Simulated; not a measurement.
**CH3Cl3Ge: two geometries relaxed**

Aim: relax the geometries before and after the reaction (1,2-elimination), and see whether they are two minima and how far apart in energy. Meant to form: H4–Cl2; to break: Ge1–Cl2, H4–C3. The start is a guess near the saddle point, from which both ends are pulled out.

Method: RKS LDA/def2-SVP.

### 1 The structure to begin with

Bond lengths: Ge1–Cl2 2.591 Å, Ge1–C3 1.991 Å, Ge1–Cl5 2.117 Å, Ge1–Cl6 2.118 Å, C3–H7 1.082 Å, C3–H8 1.082 Å. Angles: Cl2–Ge1–C3 78.1°, Cl2–Ge1–Cl5 105.9°, Cl2–Ge1–Cl6 106.0°, C3–Ge1–Cl5 123.7°, C3–Ge1–Cl6 124.5°, Cl5–Ge1–Cl6 108.6°, Ge1–C3–H7 113.3°, Ge1–C3–H8 113.1°, H7–C3–H8 112.2°.

As a file:

```xyz
8

Ge   -0.4119    0.3059    0.7479
Cl    1.3674   -1.5728    0.8778
C     0.0949    0.0867   -1.1647
H     0.9755   -0.8780   -0.6950
Cl    0.3054    1.8711    1.9800
Cl   -2.1693   -0.4910    1.6217
H     0.5500    0.9711   -1.5901
H    -0.7120   -0.2930   -1.7776
```

### 2 Pulling towards end A

Springs on the bonds that form and break draw the guess towards this end; the thresholds are loose.

The input, input.yaml:

```yaml
crystal:
  periodic: [false, false, false]
  atoms:
    - { symbol: Ge, position_ang: [-0.4119, 0.3059, 0.7479] }
    - { symbol: Cl, position_ang: [1.3674, -1.5728, 0.8778] }
    - { symbol: C, position_ang: [0.0949, 0.0867, -1.1647] }
    - { symbol: H, position_ang: [0.9755, -0.878, -0.695] }
    - { symbol: Cl, position_ang: [0.3054, 1.8711, 1.98] }
    - { symbol: Cl, position_ang: [-2.1693, -0.491, 1.6217] }
    - { symbol: H, position_ang: [0.55, 0.9711, -1.5901] }
    - { symbol: H, position_ang: [-0.712, -0.293, -1.7776] }
basis:
  gaussian: { orbitals: def2-SVP }
hamiltonian:
  xc: lda
relax:
  f_tol: 0.15
  max_steps: 25
  restrain:
    - { distance: [3, 1], at: 2.63, k: 30.0 }
    - { distance: [0, 1], at: 2.22, k: 30.0 }
    - { distance: [3, 2], at: 1.07, k: 30.0 }
```

Run with:

```
> dft run input.yaml --threads 2 --pin off --max-ram 3072MiB --backend cpu --events-out ev --progress --plain --runs-dir out
```

Log (excerpt; [...] marks lines left out):

```text
Warning: RAYON_NUM_THREADS=2 ignored (pool sized by the plan → 2); use --threads N
[...]
Functional definition: SPW92
[...]
1268 factors; their error is unknown
[...]
mean field -94936.36238098 eV, -3488.8469673233 hartree, gradient 5.4e-5 eV, S^2 0.000000; 0 other end points of the search recorded, 0 dependent functions left out
[...]
reference -94936.36241067 eV, -3488.8469684143 hartree; 46, 46 occupied and 69, 69 virtual orbitals, 1268 factors
relax step   1: F+E_penalty+E_count = -94936.36238098 eV  Δ(F+E_penalty+E_count) = +0.000e0 eV  max|allowed force component| = 2.367e0 eV/Å  E_restraint = 14.84156198 eV  max|allowed force component, restraints' pulls added| = 2.795e1 eV/Å  Δτ_max = 0.0000 Å  (29 SCF iters, accepted)
[...]
relax step   6: F+E_penalty+E_count = -94938.48265749 eV  Δ(F+E_penalty+E_count) = -4.665e-2 eV  max|allowed force component| = 5.648e-1 eV/Å  E_restraint = 0.02155316 eV  max|allowed force component, restraints' pulls added| = 2.719e-1 eV/Å  Δτ_max = 0.0567 Å  (27 SCF iters, accepted)
[...]
relax step   7: F+E_penalty+E_count = -94938.48378021 eV  Δ(F+E_penalty+E_count) = -1.123e-3 eV  max|allowed force component| = 5.779e-1 eV/Å  E_restraint = 0.02097930 eV  max|allowed force component, restraints' pulls added| = 5.498e-2 eV/Å  Δτ_max = 0.0093 Å  (28 SCF iters, accepted)
  distance H 3 - Cl 1 = 2.6446 Å
  distance Ge 0 - Cl 1 = 2.1937 Å
  distance H 3 - C 2 = 1.0922 Å
1268 factors; their error is unknown
mean field -94938.48378021 eV, -3488.9249273072 hartree, gradient 1.4e-5 eV, S^2 0.000000; 1 other end points of the search recorded, 0 dependent functions left out
[...]
reference -94938.48380960 eV, -3488.9249283874 hartree; 46, 46 occupied and 69, 69 virtual orbitals, 1268 factors
Total energy: -94938.48380960 eV, -3488.9249283874 hartree
Atom 0 at    -0.169923     0.052920     0.785656 Å, force     0.533297    -0.577938     0.147494 eV/Å
Atom 1 at     1.253939    -1.518180     1.348249 Å, force    -0.451297     0.433937     0.217377 eV/Å
Atom 2 at     0.112727     0.056575    -1.103573 Å, force    -0.478660     0.482953     0.047247 eV/Å
Atom 3 at     0.877263    -0.722287    -1.145465 Å, force     0.400944    -0.341919    -0.426663 eV/Å
Atom 4 at     0.350417     1.852599     1.798090 Å, force     0.003578     0.008691     0.007128 eV/Å
Atom 5 at    -2.118996    -0.518241     1.425579 Å, force    -0.009401    -0.004625     0.004998 eV/Å
Atom 6 at     0.498020     1.032776    -1.456403 Å, force     0.000480    -0.001624     0.001208 eV/Å
Atom 7 at    -0.803448    -0.236161    -1.652134 Å, force     0.001059     0.000524     0.001211 eV/Å
Dipole moment:    -0.038045     0.117466    -0.497199 e Å
```

Wall time 11 s (2 threads of Arm Neoverse V2, shared host); peak memory 0.17 GiB.

The steps of the relaxation:

```csv
step,energy from step 1 (eV),largest force component (eV/Å)
1,0.0000,2.3674
2,-1.0314,1.8115
3,-1.6752,1.2629
4,-2.1025,0.8107
5,-2.0736,0.5891
6,-2.1203,0.5648
7,-2.1214,0.5779
```

Step 1 is the start. Energies and forces in the table leave out the springs, which the log lists apart; the run stops on the force with the springs' pull added.

After: Bond lengths: Ge1–Cl2 2.194 Å, Ge1–C3 1.910 Å, C3–H4 1.092 Å, Ge1–Cl5 2.129 Å, Ge1–Cl6 2.129 Å, C3–H7 1.107 Å, C3–H8 1.107 Å. Angles: Cl2–Ge1–C3 99.1°, Cl2–Ge1–Cl5 108.9°, Cl2–Ge1–Cl6 109.0°, C3–Ge1–Cl5 115.6°, C3–Ge1–Cl6 115.7°, Cl5–Ge1–Cl6 107.9°, Ge1–C3–H4 98.1°, Ge1–C3–H7 111.6°, Ge1–C3–H8 111.5°, H4–C3–H7 111.9°, H4–C3–H8 111.8°, H7–C3–H8 111.3°.

Pairs that crossed the distance rule for bonds on the way: came closer C3–H4.

### 3 End point A

It starts where the restrained run ended.

The input, input.yaml:

```yaml
crystal:
  periodic: [false, false, false]
  atoms:
    - { symbol: Ge, position_ang: [-0.169923, 0.05292, 0.785656] }
    - { symbol: Cl, position_ang: [1.253939, -1.51818, 1.348249] }
    - { symbol: C, position_ang: [0.112727, 0.056575, -1.103573] }
    - { symbol: H, position_ang: [0.877263, -0.722287, -1.145465] }
    - { symbol: Cl, position_ang: [0.350417, 1.852599, 1.79809] }
    - { symbol: Cl, position_ang: [-2.118996, -0.518241, 1.425579] }
    - { symbol: H, position_ang: [0.49802, 1.032776, -1.456403] }
    - { symbol: H, position_ang: [-0.803448, -0.236161, -1.652134] }
basis:
  gaussian: { orbitals: def2-SVP }
hamiltonian:
  xc: lda
relax:
  f_tol: 0.03
  max_steps: 50
output:
  orbitals: {}
```

Run with:

```
> dft run input.yaml --threads 2 --pin off --max-ram 3072MiB --backend cpu --events-out ev --progress --plain --runs-dir out
```

Log (excerpt; [...] marks lines left out):

```text
Warning: RAYON_NUM_THREADS=2 ignored (pool sized by the plan → 2); use --threads N
[...]
[... 1 set-up line as earlier in the session ...]
[...]
1268 factors; their error is unknown
[...]
mean field -94938.48375973 eV, -3488.9249265544 hartree, gradient 1.4e-5 eV, S^2 0.000000; 0 other end points of the search recorded, 0 dependent functions left out
[...]
reference -94938.48378933 eV, -3488.9249276424 hartree; 46, 46 occupied and 69, 69 virtual orbitals, 1268 factors
relax step   1: F+E_penalty+E_count = -94938.48375973 eV  Δ(F+E_penalty+E_count) = +0.000e0 eV  max|allowed force component| = 5.800e-1 eV/Å  Δτ_max = 0.0000 Å  (27 SCF iters, accepted)
[...]
relax step   5: F+E_penalty+E_count = -94938.62301862 eV  Δ(F+E_penalty+E_count) = +1.158e-4 eV  max|allowed force component| = 8.996e-2 eV/Å  Δτ_max = 0.0069 Å  (29 SCF iters, rejected (line search))
[...]
reference -94938.62321760 eV, -3488.9300515367 hartree; 46, 46 occupied and 69, 69 virtual orbitals, 1268 factors
Total energy: -94938.62321760 eV, -3488.9300515367 hartree
Atom 0 at    -0.084435    -0.037013     0.793404 Å, force    -0.000230     0.000011     0.001383 eV/Å
Atom 1 at     1.199406    -1.515656     1.647036 Å, force    -0.000527     0.000145     0.000036 eV/Å
Atom 2 at     0.118167     0.051881    -1.110693 Å, force     0.000284     0.000646    -0.006291 eV/Å
Atom 3 at     0.891225    -0.679637    -1.419882 Å, force    -0.001631     0.002294     0.000890 eV/Å
Atom 4 at     0.387307     1.830416     1.717289 Å, force     0.000106    -0.000514    -0.000156 eV/Å
Atom 5 at    -2.087750    -0.534488     1.343538 Å, force     0.000368     0.000449    -0.000052 eV/Å
Atom 6 at     0.429688     1.078920    -1.387360 Å, force    -0.001651    -0.003301     0.001771 eV/Å
Atom 7 at    -0.853609    -0.194422    -1.583332 Å, force     0.003282     0.000269     0.002420 eV/Å
Dipole moment:     0.057049     0.024984    -0.535735 e Å
```

Wall time 9.3 s (2 threads of Arm Neoverse V2, shared host); peak memory 0.17 GiB.

Relaxation path:

```csv
step,energy from step 1 (eV),largest force component (eV/Å)
1,0.0000,0.5800
2,-0.1064,0.3461
3,-0.1075,0.3558
4,-0.1394,0.0347
5x,-0.1393,0.0900
6,-0.1394,0.0063
```

Step 1 is the start. 1 step was tried and not accepted (marked x).

After: Bond lengths: Ge1–Cl2 2.136 Å, Ge1–C3 1.917 Å, C3–H4 1.108 Å, Ge1–Cl5 2.136 Å, Ge1–Cl6 2.136 Å, C3–H7 1.108 Å, C3–H8 1.108 Å. Angles: Cl2–Ge1–C3 111.4°, Cl2–Ge1–Cl5 107.4°, Cl2–Ge1–Cl6 107.4°, C3–Ge1–Cl5 111.5°, C3–Ge1–Cl6 111.5°, Cl5–Ge1–Cl6 107.4°, Ge1–C3–H4 108.7°, Ge1–C3–H7 108.7°, Ge1–C3–H8 108.7°, H4–C3–H7 110.2°, H4–C3–H8 110.2°, H7–C3–H8 110.2°.

(Continued in part 2 of 2.)
